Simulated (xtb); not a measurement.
**CH5AlFN (SMILES C[NH][AlH][F]) at GFN2-xTB**

What is the energy change on altering one bond length of CH5AlFN at GFN2-xTB? 

The results are computed with xtb 6.7.1.

15 further runs of the same task are left out: 15 set aside as unsound or not needed.

### 1 The structure to begin with

CH5AlFN has 9 atoms, charge 0, and is taken as a singlet. As SMILES, `C[NH][AlH][F]`. The shape is that of a PBE0-D4/def2-TZVP optimisation. This is one conformer, not always the lowest.

Bond lengths: C1–N2 1.448 Å, N2–Al3 1.758 Å, Al3–F4 1.652 Å, C1–H5 1.096 Å, C1–H6 1.093 Å, C1–H7 1.096 Å, N2–H8 1.009 Å, Al3–H9 1.571 Å. Some angles: C1–N2–Al3 127.2°, N2–Al3–F4 117.9°, C1–N2–H8 112.3°, Al3–N2–H8 120.5°, N2–C1–H5 112.3°, N2–C1–H6 110.0°, N2–C1–H7 112.3°, N2–Al3–H9 122.1°, F4–Al3–H9 120.1°, H5–C1–H6 107.1°.

### 2 Energy and gradient at GFN2-xTB

The input, in.coord:

```
$coord angs
    -0.4985000     0.8345000    -0.8361000  C
    -0.0095000    -0.4424000    -0.3593000  N
     0.6503000    -0.8017000     1.2302000  Al
     1.1431000    -2.3495000     1.5293000  F
    -1.5575000     0.7965000    -1.1164000  H
    -0.4014000     1.5890000    -0.0508000  H
     0.0647000     1.1984000    -1.7031000  H
    -0.0810000    -1.1659000    -1.0588000  H
     0.7783000     0.2948000     2.3478000  H
$end
```

Launch:

```sh
xtb in.coord --grad --json > xtb.out 2> xtb.err
```

The program printed:

```text
* xtb version 6.7.1
   ID    Z sym.   atoms
    1    6 C      1
    2    7 N      2
    3   13 Al     3
    4    9 F      4
    5    1 H      5-9

           -------------------------------------------------
          |                Calculation Setup                |
           -------------------------------------------------

          program call               : xtb in.coord --grad --json
          coordinate file            : in.coord
          omp threads                :                     1

           -------------------------------------------------
          |                 G F N 2 - x T B                 |
           -------------------------------------------------

      * Hamiltonian:
        H0-scaling (s, p, d)           1.850000    2.230000    2.230000
        zeta-weighting                 0.500000
      * Dispersion:
        s8                             2.700000
        a1                             0.520000
        a2                             5.000000
        s9                             5.000000
      * Repulsion:
        kExp                           1.500000    1.000000
        rExp                           1.000000
      * Coulomb:
        alpha                          2.000000
        third order                    shell-resolved
        anisotropic                    true
        a3                             3.000000
        a5                             4.000000
        cn-shift                       1.200000
        cn-exp                         4.000000
        max-rad                        5.000000

          ...................................................
          :                      SETUP                      :
          :.................................................:
          :  # basis functions                  27          :
          :  # atomic orbitals                  26          :
          :  # shells                           14          :
          :  # electrons                        24          :
          :  max. iterations                   250          :
          :  Hamiltonian                  GFN2-xTB          :
          :  restarted?                      false          :
          :  GBSA solvation                  false          :
          :  PC potential                    false          :
          :  electronic temp.          300.0000000     K    :
          :  accuracy                    1.0000000          :
          :  -> integral cutoff          0.2500000E+02      :
          :  -> integral neglect         0.1000000E-07      :
          :  -> SCF convergence          0.1000000E-05 Eh   :
          :  -> wf. convergence          0.1000000E-03 e    :
          :  Broyden damping             0.4000000          :
          :  net charge                          0          :
          :  unpaired electrons                  0          :
          ...................................................

 iter      E             dE          RMSdq      gap      omega  full diag
   1    -13.5599466 -0.135599E+02  0.162E+01    3.66       0.0  T
   2    -13.6146959 -0.547493E-01  0.970E+00    4.30       1.0  T
   3    -13.6146061  0.898061E-04  0.491E+00    3.28       1.0  T
   4    -13.6319777 -0.173716E-01  0.908E-01    3.78       1.0  T
   5    -13.6331270 -0.114930E-02  0.623E-01    3.87       1.0  T
   6    -13.6332500 -0.123018E-03  0.250E-01    3.78       1.0  T
   7    -13.6333114 -0.613521E-04  0.812E-02    3.82       1.0  T
   8    -13.6333069  0.445660E-05  0.544E-02    3.84       1.0  T
   9    -13.6333132 -0.622720E-05  0.647E-03    3.83       5.2  T
  10    -13.6333132 -0.333032E-07  0.295E-03    3.83      11.3  T
  11    -13.6333132 -0.201762E-08  0.126E-03    3.83      26.4  T
  12    -13.6333132 -0.103479E-08  0.188E-04    3.83     177.5  T
  13    -13.6333132 -0.314522E-10  0.905E-05    3.83     368.4  T

   *** convergence criteria satisfied after 13 iterations ***

         #    Occupation            Energy/Eh            Energy/eV
      -------------------------------------------------------------
         1        2.0000           -0.7942819             -21.6135
       ...           ...                  ...                  ...
         6        2.0000           -0.5023376             -13.6693
         7        2.0000           -0.4965342             -13.5114
         8        2.0000           -0.4962054             -13.5024
         9        2.0000           -0.4856786             -13.2160
        10        2.0000           -0.4537020             -12.3459
        11        2.0000           -0.4202759             -11.4363
        12        2.0000           -0.3740251             -10.1777 (HOMO)
        13                         -0.2331788              -6.3451 (LUMO)
        14                         -0.1703545              -4.6356
        15                         -0.1158478              -3.1524
        16                         -0.0700144              -1.9052
        17                         -0.0654229              -1.7802
       ...                                ...                  ...
        26                          1.0421477              28.3583
      -------------------------------------------------------------
                  HL-Gap            0.1408463 Eh            3.8326 eV
             Fermi-level           -0.3036019 Eh           -8.2614 eV

 SCC (total)                   0 d,  0 h,  0 min,  0.005 sec
 SCC setup                      ...        0 min,  0.000 sec (  1.431%)
 Dispersion                     ...        0 min,  0.000 sec (  0.662%)
 classical contributions        ...        0 min,  0.000 sec (  0.256%)
 integral evaluation            ...        0 min,  0.001 sec ( 14.310%)
 iterations                     ...        0 min,  0.003 sec ( 57.431%)
 molecular gradient             ...        0 min,  0.001 sec ( 24.365%)
 printout                       ...        0 min,  0.000 sec (  1.325%)

         :::::::::::::::::::::::::::::::::::::::::::::::::::::
         ::                     SUMMARY                     ::
         :::::::::::::::::::::::::::::::::::::::::::::::::::::
         :: total energy             -13.517650550708 Eh    ::
         :: gradient norm              0.025959045227 Eh/a0 ::
         :: HOMO-LUMO gap              3.832622794587 eV    ::
         ::.................................................::
         :: SCC energy               -13.633311777639 Eh    ::
         :: -> isotropic ES            0.050384432259 Eh    ::
         :: -> anisotropic ES          0.005285526707 Eh    ::
         :: -> anisotropic XC          0.001480674428 Eh    ::
         :: -> dispersion             -0.003548972020 Eh    ::
         :: repulsion energy           0.115661226930 Eh    ::
         :: add. restraining           0.000000000000 Eh    ::
         :: total charge              -0.000000000000 e     ::
         :::::::::::::::::::::::::::::::::::::::::::::::::::::

           -------------------------------------------------
          |                Property Printout                |
           -------------------------------------------------

    * Orbital Energies and Occupations

         #    Occupation            Energy/Eh            Energy/eV
      -------------------------------------------------------------
         1        2.0000           -0.7942819             -21.6135
         2        2.0000           -0.6286839             -17.1074
         3        2.0000           -0.5793547             -15.7650
         4        2.0000           -0.5294882             -14.4081
         5        2.0000           -0.5188765             -14.1193
         6        2.0000           -0.5023376             -13.6693
         7        2.0000           -0.4965342             -13.5114
         8        2.0000           -0.4962054             -13.5024
         9        2.0000           -0.4856786             -13.2160
        10        2.0000           -0.4537020             -12.3459
        11        2.0000           -0.4202759             -11.4363
        12        2.0000           -0.3740251             -10.1777 (HOMO)
        13                         -0.2331788              -6.3451 (LUMO)
        14                         -0.1703545              -4.6356
        15                         -0.1158478              -3.1524
        16                         -0.0700144              -1.9052
        17                         -0.0654229              -1.7802
        18                         -0.0017994              -0.0490
        19                          0.0970139               2.6399
        20                          0.1515299               4.1233
        21                          0.1763558               4.7989
        22                          0.2037150               5.5434
        23                          0.2347039               6.3866
       ...                                ...                  ...
        26                          1.0421477              28.3583
      -------------------------------------------------------------
                  HL-Gap            0.1408463 Eh            3.8326 eV
             Fermi-level           -0.3036019 Eh           -8.2614 eV

     #   Z          covCN         q      C6AA      α(0)
     1   6 C        3.730    -0.025    21.113     6.559
     2   7 N        2.552    -0.321    28.287     7.899
     3  13 Al       2.385     0.409    99.818    20.915
     4   9 F        0.672    -0.259    11.882     4.069
     5   1 H        0.924     0.033     2.543     2.494
     6   1 H        0.924     0.045     2.382     2.413
     7   1 H        0.924     0.033     2.543     2.494
     8   1 H        0.863     0.182     1.199     1.715
     9   1 H        0.876    -0.098     5.527     3.681

 Mol. C6AA /au·bohr⁶  :        956.801620
 Mol. C8AA /au·bohr⁸  :      34691.781913
 Mol. α(0) /au        :         52.239019

Wiberg/Mayer (AO) data.
largest (>0.10) Wiberg bond orders for each atom

 ---------------------------------------------------------------------------
     #   Z sym  total        # sym  WBO       # sym  WBO       # sym  WBO
 ---------------------------------------------------------------------------
     1   6 C    3.983 --     2 N    1.013     6 H    0.980     7 H    0.979
                             5 H    0.979
     2   7 N    3.315 --     3 Al   1.299     1 C    1.013     8 H    0.906
     3  13 Al   3.547 --     2 N    1.299     4 F    1.251     9 H    0.896
     4   9 F    1.307 --     3 Al   1.251
     5   1 H    0.999 --     1 C    0.979
     6   1 H    0.998 --     1 C    0.980
     7   1 H    0.999 --     1 C    0.979
     8   1 H    0.967 --     2 N    0.906
     9   1 H    0.990 --     3 Al   0.896
 ---------------------------------------------------------------------------

Topologies differ in total number of bonds
Writing topology from bond orders to xtbtopo.mol

molecular dipole:
                 x           y           z       tot (Debye)
 q only:       -0.327       0.563      -0.522
   full:       -0.356       0.592      -0.580       2.293
molecular quadrupole (traceless):
                xx          xy          yy          xz          yz          zz
 q only:        1.402       2.243      -2.255      -1.317       2.946       0.853
  q+dip:        0.751       2.766      -3.027      -0.913       4.326       2.275
   full:        3.544       3.353      -4.005      -2.451       2.859       0.461

           -------------------------------------------------
          | TOTAL ENERGY              -13.517650550708 Eh   |
          | GRADIENT NORM               0.025959045227 Eh/α |
          | HOMO-LUMO GAP               3.832622794587 eV   |
           -------------------------------------------------

------------------------------------------------------------------------
------------------------------------------------------------------------
 total:
 * wall-time:     0 d,  0 h,  0 min,  0.014 sec
 *  cpu-time:     0 d,  0 h,  0 min,  0.014 sec
 * ratio c/w:     1.000 speedup
 SCF:
 * wall-time:     0 d,  0 h,  0 min,  0.005 sec
 *  cpu-time:     0 d,  0 h,  0 min,  0.005 sec
 * ratio c/w:     1.000 speedup
```

Standard error:

```text
normal termination of xtb
```

Run time: 0.038 s. Hardware: 1 thread of Intel Xeon Platinum 8559C (Emerald Rapids), shared host.

[end of part 1 of 2]
